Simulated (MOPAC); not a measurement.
# A workflow on GeSiH4ClO (SMILES [SiH3][O][GeH][Cl]), part 2 of 2

MOPAC 23.2.5. Earlier steps stand in the parts before.

### 4 Energy and one-electron properties at PM7 (COSMO dmso) (run 3)

input.mop

```
VECTORS 1SCF BONDS SPIN DOUBLET EPS=46.8 PL PM7 AUX(PRECISION=6) THREADS=1
job ClGeH4OSi

Si 0.082456 1 1.257261 1 0.061173 1
O 0.305781 1 -0.240423 1 0.505104 1
Ge 0.309753 1 -1.828684 1 0.126761 1
Cl -0.991609 1 -1.938188 1 -1.580294 1
H -0.117041 1 1.372547 1 -1.378319 1
H -1.088539 1 1.788260 1 0.748823 1
H 1.255639 1 2.031343 1 0.441403 1
H 0.269138 1 -2.811796 1 1.195498 1
```

On the command line:

```bash
$ mopac input.mop
```

input.out, shortened:

```text
MOPAC v23.2.5
PM7 CALCULATION RESULTS
[...]
           Empirical Formula: H4 O Si Ge Cl  =     8 atoms
      MOLECULAR POINT GROUP   :   C1
[...]
     SCF FIELD WAS ACHIEVED
[...]
          FINAL HEAT OF FORMATION =       -103.16044 KCAL/MOL =    -431.62328 KJ/MOL
          VAN DER WAALS AREA      =        143.44 SQUARE ANGSTROMS
          DIELECTRIC ENERGY       =         -0.31093 EV
          COSMO AREA              =        143.44 SQUARE ANGSTROMS
          COSMO VOLUME            =        140.44 CUBIC ANGSTROMS
          IONIZATION POTENTIAL    =          8.346216 EV
          ALPHA SOMO LUMO (EV)    =         -8.346 -1.472
          BETA  SOMO LUMO (EV)    =        -11.345 -1.749
          NO. OF ALPHA ELECTRONS  =         13
          NO. OF BETA  ELECTRONS  =         12
          MOLECULAR WEIGHT        =        156.1595         POINT GROUP:  C1
[...]
              NET ATOMIC CHARGES AND DIPOLE CONTRIBUTIONS
  ATOM NO.   TYPE          CHARGE      No. of ELECS.   s-Pop       p-Pop       d-Pop
    1         Si           0.199324        3.8007     0.90283     2.68873     0.20911
    2          O          -0.745474        6.7455     1.62670     5.11877
    3         Ge           0.495879        3.5041     1.20120     2.30292
    4         Cl          -0.354399        7.3544     1.99226     5.35720     0.00494
    5          H           0.047485        0.9525     0.95252
    6          H           0.050861        0.9491     0.94914
    7          H           0.053262        0.9467     0.94674
    8          H           0.253062        0.7469     0.74694
 DIPOLE           X         Y         Z       TOTAL
 POINT-CHG.     1.766    -1.140     2.677     3.403
 HYBRID        -0.390    -0.128     0.203     0.458
 SUM            1.376    -1.268     2.879     3.434
[...]
                    (S**2)  =    0.751789
[...]
 * JOB ENDED NORMALLY *
[...]
```

Run time: 0.04 s. Hardware: 1 thread of Arm Neoverse V1, shared host.

Atomic charges (e):

```
atom  program's own
 Si1         +0.199
  O2         -0.745
 Ge3         +0.496
 Cl4         -0.354
  H5         +0.047
  H6         +0.051
  H7         +0.053
  H8         +0.253
```

### 5 The quartet: a single-point energy at PM7 (COSMO dmso) (run 4)

input.mop

```
1SCF QUARTET DISP EPS=46.8 PM7 AUX(PRECISION=9) THREADS=1
ClGeH4OSi, PM7

Si     0.082456 1     1.257261 1     0.061173 1
O      0.305781 1    -0.240423 1     0.505104 1
Ge     0.309753 1    -1.828684 1     0.126761 1
Cl    -0.991609 1    -1.938188 1    -1.580294 1
H     -0.117041 1     1.372547 1    -1.378319 1
H     -1.088539 1     1.788260 1     0.748823 1
H      1.255639 1     2.031343 1     0.441403 1
H      0.269138 1    -2.811796 1     1.195498 1
```

On the command line:

```bash
$ mopac input.mop
```

input.out, shortened:

```text
MOPAC v23.2.5
PM7 CALCULATION RESULTS
[...]
           Empirical Formula: H4 O Si Ge Cl  =     8 atoms
      MOLECULAR POINT GROUP   :   C1
[...]
     SCF FIELD WAS ACHIEVED
[...]
                              SUM =        -33.99537 KCAL/MOL = FINAL HEAT OF FORMATION
          VAN DER WAALS AREA      =        143.44 SQUARE ANGSTROMS
          TOTAL ENERGY            =       -804.95480 EV
          ELECTRONIC ENERGY       =       -652.73983 EV
          CORE-CORE REPULSION     =       -152.21496 EV
          DIELECTRIC ENERGY       =         -0.25281 EV
          COSMO AREA              =        143.44 SQUARE ANGSTROMS
          COSMO VOLUME            =        140.44 CUBIC ANGSTROMS
          IONIZATION POTENTIAL    =          8.008222 EV
          ALPHA SOMO LUMO (EV)    =         -8.008 -0.088
          BETA  SOMO LUMO (EV)    =        -11.552 -4.133
[...]
              NET ATOMIC CHARGES AND DIPOLE CONTRIBUTIONS
  ATOM NO.   TYPE          CHARGE      No. of ELECS.   s-Pop       p-Pop       d-Pop
    1         Si           0.195121        3.8049     0.90436     2.69116     0.20936
    2          O          -0.796138        6.7961     1.62854     5.16760
    3         Ge          -0.013188        4.0132     1.05428     2.95891
    4         Cl           0.288108        6.7119     1.98965     4.71698     0.00526
    5          H           0.050309        0.9497     0.94969
    6          H           0.056698        0.9433     0.94330
    7          H           0.058540        0.9415     0.94146
    8          H           0.160550        0.8394     0.83945
 DIPOLE           X         Y         Z       TOTAL
 POINT-CHG.    -2.248    -1.247    -3.152     4.068
 HYBRID         0.306     0.041     0.828     0.884
 SUM           -1.942    -1.206    -2.324     3.260
[...]
                    (S**2)  =    3.751934
[...]
 * JOB ENDED NORMALLY *
[...]
```

Wall time 0.42 s (1 thread of Arm Neoverse V1, shared host).

### 6 The quartet: a structure relaxation at PM7 (COSMO dmso) (run 5)

input.mop: that of step 5 with these lines changed.

```diff
@@ -1,3 +1,3 @@
-1SCF QUARTET DISP EPS=46.8 PM7 AUX(PRECISION=9) THREADS=1
-ClGeH4OSi, PM7
+PM7 UHF CYCLES=200 GNORM=0.05 EPS=46.8 EF QUARTET AUX(PRECISION=6) T=10M THREADS=1
+ClGeH4OSi
```

On the command line:

```bash
$ mopac input.mop
```

input.out, shortened:

```text
MOPAC v23.2.5
PM7 CALCULATION RESULTS
[...]
 *  GNORM      - EXIT WHEN GRADIENT NORM DROPS BELOW 0.050
[...]
           Empirical Formula: H4 O Si Ge Cl  =     8 atoms
      MOLECULAR POINT GROUP   :   C1
[...]
 CYCLE:     1 TIME:   0.195 TIME LEFT: 10.00M  GRAD.:    51.408 HEAT: -33.98526
[...]
 CYCLE:    28 TIME:   0.039 TIME LEFT:  9.99M  GRAD.:     0.725 HEAT: -37.33821
[...]
     SCF FIELD WAS ACHIEVED
[...]
          FINAL HEAT OF FORMATION =        -37.33989 KCAL/MOL =    -156.23009 KJ/MOL
          VAN DER WAALS AREA      =        144.18 SQUARE ANGSTROMS
          DIELECTRIC ENERGY       =         -0.21106 EV
          COSMO AREA              =        144.18 SQUARE ANGSTROMS
          COSMO VOLUME            =        141.92 CUBIC ANGSTROMS
          GRADIENT NORM           =          0.72513          =       0.25637 PER ATOM
          IONIZATION POTENTIAL    =          8.195156 EV
          ALPHA SOMO LUMO (EV)    =         -8.195 -0.091
          BETA  SOMO LUMO (EV)    =        -11.582 -3.994
          NO. OF ALPHA ELECTRONS  =         14
          NO. OF BETA  ELECTRONS  =         11
          MOLECULAR WEIGHT        =        156.1595         POINT GROUP:  C1
[...]
              NET ATOMIC CHARGES AND DIPOLE CONTRIBUTIONS
  ATOM NO.   TYPE          CHARGE      No. of ELECS.   s-Pop       p-Pop       d-Pop
    1         Si           0.199139        3.8009     0.90479     2.68617     0.20989
    2          O          -0.780368        6.7804     1.61904     5.16132
    3         Ge           0.012742        3.9873     1.03236     2.95490
    4         Cl           0.234745        6.7653     1.99205     4.76849     0.00471
    5          H           0.051378        0.9486     0.94862
    6          H           0.055482        0.9445     0.94452
    7          H           0.061780        0.9382     0.93822
    8          H           0.165102        0.8349     0.83490
 DIPOLE           X         Y         Z       TOTAL
 POINT-CHG.    -1.971    -1.061    -2.832     3.610
 HYBRID         0.558     0.055     0.759     0.944
 SUM           -1.413    -1.006    -2.073     2.703
[...]
                    (S**2)  =    3.752132
[...]
 * JOB ENDED NORMALLY *
[...]
```

Run time: 0.5 s. Hardware: 1 thread of Arm Neoverse V1, shared host.

Steps, from the record of the run:

```
step  energy from the first frame kept (eV)  largest force (eV/Å)
   0                                 0.0000                1.7376
   2                                -0.0992                0.6194
   4                                -0.1103                0.3184
   6                                -0.1143                0.2295
   8                                -0.1224                0.1729
  10                                -0.1259                0.1028
  12                                -0.1283                0.1059
  14                                -0.1327                0.1483
  16                                -0.1394                0.1194
  18                                -0.1412                0.0948
  20                                -0.1421                0.0377
  22                                -0.1430                0.0317
  24                                -0.1440                0.0334
  26                                -0.1453                0.0200
  27                                -0.1454                0.0178
```

After the run. Bond lengths: Si1–O2 1.574 Å, O2–Ge3 1.615 Å, Ge3–Cl4 2.298 Å, Si1–H5 1.458 Å, Si1–H6 1.458 Å, Si1–H7 1.457 Å, Ge3–H8 1.414 Å. Angles: Si1–O2–Ge3 150.2°, O2–Ge3–Cl4 100.4°, O2–Si1–H5 110.7°, O2–Si1–H6 110.1°, O2–Si1–H7 108.7°, O2–Ge3–H8 131.3°, Cl4–Ge3–H8 128.2°, H5–Si1–H6 108.6°, H5–Si1–H7 109.3°, H6–Si1–H7 109.4°.

### 7 Outcome

This closing draws on all 2 parts.

```
                                        quantity            value
                       run 1, PM7: dipole moment           3.44 D
          run 1, PM7: HOMO energy (over α and β)         -8.35 eV
          run 1, PM7: LUMO energy (over α and β)         -1.75 eV
                   run 1, PM7: heat of formation  -103.2 kcal/mol
                                run 1, PM7: ⟨S²⟩            0.752
                   run 2, PM7: heat of formation  -103.1 kcal/mol
          run 2, PM7: lowest harmonic wavenumber          35 cm⁻¹
         run 2, PM7: highest harmonic wavenumber        2318 cm⁻¹
                   run 2, PM7: zero-point energy      96.1 kJ/mol
                       run 3, PM7: dipole moment           3.43 D
                    quartet, run 4: total energy     -29.58154 Eh
                   quartet, run 4: dipole moment           3.26 D
      quartet, run 4: HOMO energy (over α and β)         -8.01 eV
      quartet, run 4: LUMO energy (over α and β)         -4.13 eV
               quartet, run 4: dispersion energy     -0.82 kJ/mol
               quartet, run 4: heat of formation   -34.0 kcal/mol
                            quartet, run 4: ⟨S²⟩            3.752
                   quartet, run 5: dipole moment           2.70 D
      quartet, run 5: HOMO energy (over α and β)         -8.20 eV
      quartet, run 5: LUMO energy (over α and β)         -3.99 eV
               quartet, run 5: heat of formation   -37.3 kcal/mol
                            quartet, run 5: ⟨S²⟩            3.752
vertical energy of the quartet above the doublet         2.998 eV
```

In words: At this shape the quartet lies 3.00 eV (289 kJ/mol) above the doublet. The optimisation (run 1, PM7) stopped short of its gradient threshold. The optimisation (run 1, PM7) took 58 steps and changed the energy by -1.116 eV. All 18 modes (run 2, PM7) are real. The optimisation (quartet, run 5) stopped short of its gradient threshold.
